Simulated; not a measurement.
# CH6GeO2: atomisation energy

The task is an atomisation energy, for CH6GeO2. SMILES: [CH3][GeH]([OH])[OH].

Computed with an electronic-structure code, driven from Python. Level of theory: CAM-B3LYP/def2-TZVP.

## Step 1: Starting point

Bond lengths: C1–Ge2 1.884 Å, Ge2–O3 1.775 Å, Ge2–O4 1.825 Å, C1–H5 1.111 Å, C1–H6 1.141 Å, C1–H7 1.151 Å, Ge2–H8 1.583 Å, O3–H9 1.036 Å, O4–H10 0.974 Å. Angles: C1–Ge2–O3 107.8°, C1–Ge2–O4 111.3°, C1–Ge2–H8 111.3°, O3–Ge2–O4 109.7°, O3–Ge2–H8 110.3°, O4–Ge2–H8 106.5°, Ge2–C1–H5 113.5°, Ge2–C1–H6 111.9°, Ge2–C1–H7 109.6°, H5–C1–H6 109.6°, H5–C1–H7 107.4°, H6–C1–H7 104.4°, Ge2–O3–H9 104.6°, Ge2–O4–H10 101.4°.

No structure file is read: the coordinates are typed or built in the script.

## Step 2: Script

The input, tae.py:

```python
# -*- coding: utf-8 -*-
'''Atomisation energy of CH6GeO2 at the given geometry.'''

from collections import Counter

import dft as az


def energy_of(molecule, charge=0, unpaired=0):
    calc = (
        molecule.calculation()
        .basis(gaussian='def2-TZVP')
        .functional('cam_b3lyp')
    )
    if charge:
        calc = calc.charge(charge)
    if unpaired:
        calc = calc.spin('collinear', total=unpaired)
    report = calc.run(threads=1).report
    if report['published_state_doubts']:
        print('  doubts:', report['published_state_doubts'])
    return report['free_energy_ev']

molecule = (
    az.Crystal.molecule()
    .atom('C', [-1.3202, 0.3126, -0.166])
    .atom('Ge', [0.4955, -0.011, 0.2188])
    .atom('O', [0.5705, -1.3155, 1.4205])
    .atom('O', [1.4136, -0.5033, -1.28])
    .atom('H', [-1.8448, -0.5662, -0.5978])
    .atom('H', [-1.8896, 0.686, 0.749])
    .atom('H', [-1.4069, 1.172, -0.9266])
    .atom('H', [1.2051, 1.2905, 0.7742])
    .atom('H', [1.576, -1.3921, 1.66])
    .atom('H', [1.2841, 0.2759, -1.8491])
)

# unpaired electrons of the ground-state atoms
unpaired = {'C': 2, 'Ge': 2, 'O': 2, 'H': 1}
counts = Counter(site.symbol for site in molecule.cartesian_sites)
atom_energy = {s: energy_of(az.Crystal.molecule().atom(s, (0, 0, 0)), 0, unpaired[s]) for s in counts}
whole = energy_of(molecule, 0, 0)
for s, e in atom_energy.items():
    print(f'{s:2s} x{counts[s]}  {e:14.5f} eV')
print(f'CH6GeO2: {whole:.5f} eV')
split = sum(counts[s] * e for s, e in atom_energy.items()) - whole
print(f'atomisation energy (no zero-point term): {96.485332 * split:.1f} kJ/mol, {split / sum(counts.values()):.3f} eV an atom')
```

## Step 3: What the engine is handed

The package turns the script's settings into the engine's input (first run):

```yaml
crystal:
  periodic: [false, false, false]
  atoms:
    - { symbol: C, position_ang: [0.0, 0.0, 0.0] }
basis:
  gaussian:
    orbitals: def2-TZVP
hamiltonian:
  xc: cam_b3lyp
magnetization:
  spin_polarized: true
  initial_magnetization: 2.0
```

## Step 4: Launch

Run with:

```
> python tae.py
```

The program printed:

```text
C  x1     -1029.59771 eV
Ge x1    -56519.08593 eV
O  x2     -2042.84733 eV
H  x6       -13.57334 eV
CH6GeO2: -61752.03341 eV
atomisation energy (no zero-point term): 3494.2 kJ/mol, 3.622 eV an atom
```

Run time: 10 s. Hardware: 1 thread of Arm Neoverse V1, shared host; peak memory 0.52 GiB.

## Step 5: Inputs of later runs

The engine's inputs for some of the other runs:

Run 2, against run 1:

```diff
@@ -4 +4 @@
-    - { symbol: C, position_ang: [0.0, 0.0, 0.0] }
+    - { symbol: Ge, position_ang: [0.0, 0.0, 0.0] }
```

Run 3, against run 1:

```diff
@@ -4 +4 @@
-    - { symbol: C, position_ang: [0.0, 0.0, 0.0] }
+    - { symbol: O, position_ang: [0.0, 0.0, 0.0] }
```

Run 4, against run 1:

```diff
@@ -4 +4 @@
-    - { symbol: C, position_ang: [0.0, 0.0, 0.0] }
+    - { symbol: H, position_ang: [0.0, 0.0, 0.0] }
@@ -12 +12 @@
-  initial_magnetization: 2.0
+  initial_magnetization: 1.0
```

## Step 6: What each run gave

From the records of these 5 runs:

| run | system | unpaired or total moment | energy (eV) | <S²> | SCF cycles | CPU time (s) |
| --- | --- | --- | --- | --- | --- | --- |
| 1 | C | 2 | -1029.5977 | 2.00 | 12 | 0.23 |
| 2 | Ge | 2 | -56519.0859 | 2.00 | 13 | 0.91 |
| 3 | O | 2 | -2042.8473 | 2.00 | 12 | 0.23 |
| 4 | H | 1 | -13.5733 | 0.75 | 8 | 0.09 |
| 5 | CH6GeO2 | not set | -61752.0334 | 0.00 | 17 | 8.3 |

Totals carry meaning only in balanced differences at one level of theory.

## Step 7: Outcome

| quantity | value |
| --- | --- |
| atomisation energy, no zero point | 3494.2 kJ/mol |
| runs compared | 5 |

**Reading.** Zero-point motion and spin-orbit terms of the atoms are left out, and both would lower it. 3494.2 kJ/mol from the electronic energies, without the zero-point term. The geometry is a force-field or estimated start, not a minimum of this method, and the basis set is short of its limit. All parts are taken at fixed geometry, without zero-point energy.
